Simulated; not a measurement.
# LaGa2: the cost of one run

Program: an electronic-structure code. Level of theory: DFT PBEsol, scalar-relativistic. These are calculated values, not measurements.

### Step 1. The structure to begin with

It takes space group P6/mmm (No. 191, hexagonal). The conventional cell has a = 4.309 Å, b = 4.309 Å, c = 4.425 Å, α = 90.00°, β = 90.00°, γ = 120.00°. La (site symmetry 6/mmm) is surrounded by 12 Ga at 3.33 Å. Around Ga (site symmetry -6m2) lie 3 Ga at 2.49 Å.

As a file:

```cif
data_structure
_symmetry_space_group_name_H-M 'P6/mmm'
_symmetry_Int_Tables_number 191
_cell_length_a 4.3092
_cell_length_b 4.3092
_cell_length_c 4.4251
_cell_angle_alpha 90.000
_cell_angle_beta 90.000
_cell_angle_gamma 120.000
_cell_volume 71.16
loop_
_atom_site_label
_atom_site_type_symbol
_atom_site_symmetry_multiplicity
_atom_site_Wyckoff_symbol
_atom_site_fract_x
_atom_site_fract_y
_atom_site_fract_z
_atom_site_occupancy
La1 La 1 a 0.00000 0.00000 0.00000 1
Ga1 Ga 2 d 0.66667 0.33333 0.50000 1
```

The file gives the conventional cell by its symmetry; the runs use the cell typed in the input.

Atoms are numbered in the order of the input: La1, Ga2, Ga3.

### Step 2. The deformed structure

Space group P6/mmm before, P6/mmm after.

### Step 3. All-electron LAPW

The input, input.yaml:

```yaml
crystal:
  lattice:
    - [4.3092014419, 0.0, 0.0]
    - [-2.154600721, 3.7318779187, 0.0]
    - [0.0, 0.0, 4.380849]
  atoms:
    - { symbol: La, position: [0.0, 0.0, 0.0] }
    - { symbol: Ga, position: [0.6666666667, 0.3333333333, 0.5] }
    - { symbol: Ga, position: [0.3333333333, 0.6666666667, 0.5] }
kpoints:
  mp_grid: { grid: [11, 11, 9] }
  band_path:
    path:
      - [0.0, 0.0, 0.0]
      - [0.5, 0.0, 0.0]
      - [0.3333333333, 0.3333333333, 0.0]
      - [0.0, 0.0, 0.0]
      - [0.0, 0.0, 0.5]
      - [0.5, 0.0, 0.5]
      - [0.3333333333, 0.3333333333, 0.5]
      - [0.0, 0.0, 0.5]
      - [0.5, 0.0, 0.5]
    npoints: 5
scf:
  occupations: { method: fermi_dirac, width: 0.05 }
hamiltonian:
  xc: pbesol
  pseudopotentials: { kind: all_electron, lapw: { basis_error: 0.0005 } }
output:
  forces: true
  stress: true
  eigenvalues: true
```

Started as:

```console
dft run input.yaml --threads 1 --pin off --max-ram 4096MiB --backend cpu --events-out ev --progress --plain --runs-dir out
```

What time and memory should one allow on 1 thread of Arm Neoverse V1, shared host?

About 86 s, with a peak of 0.76 GiB.
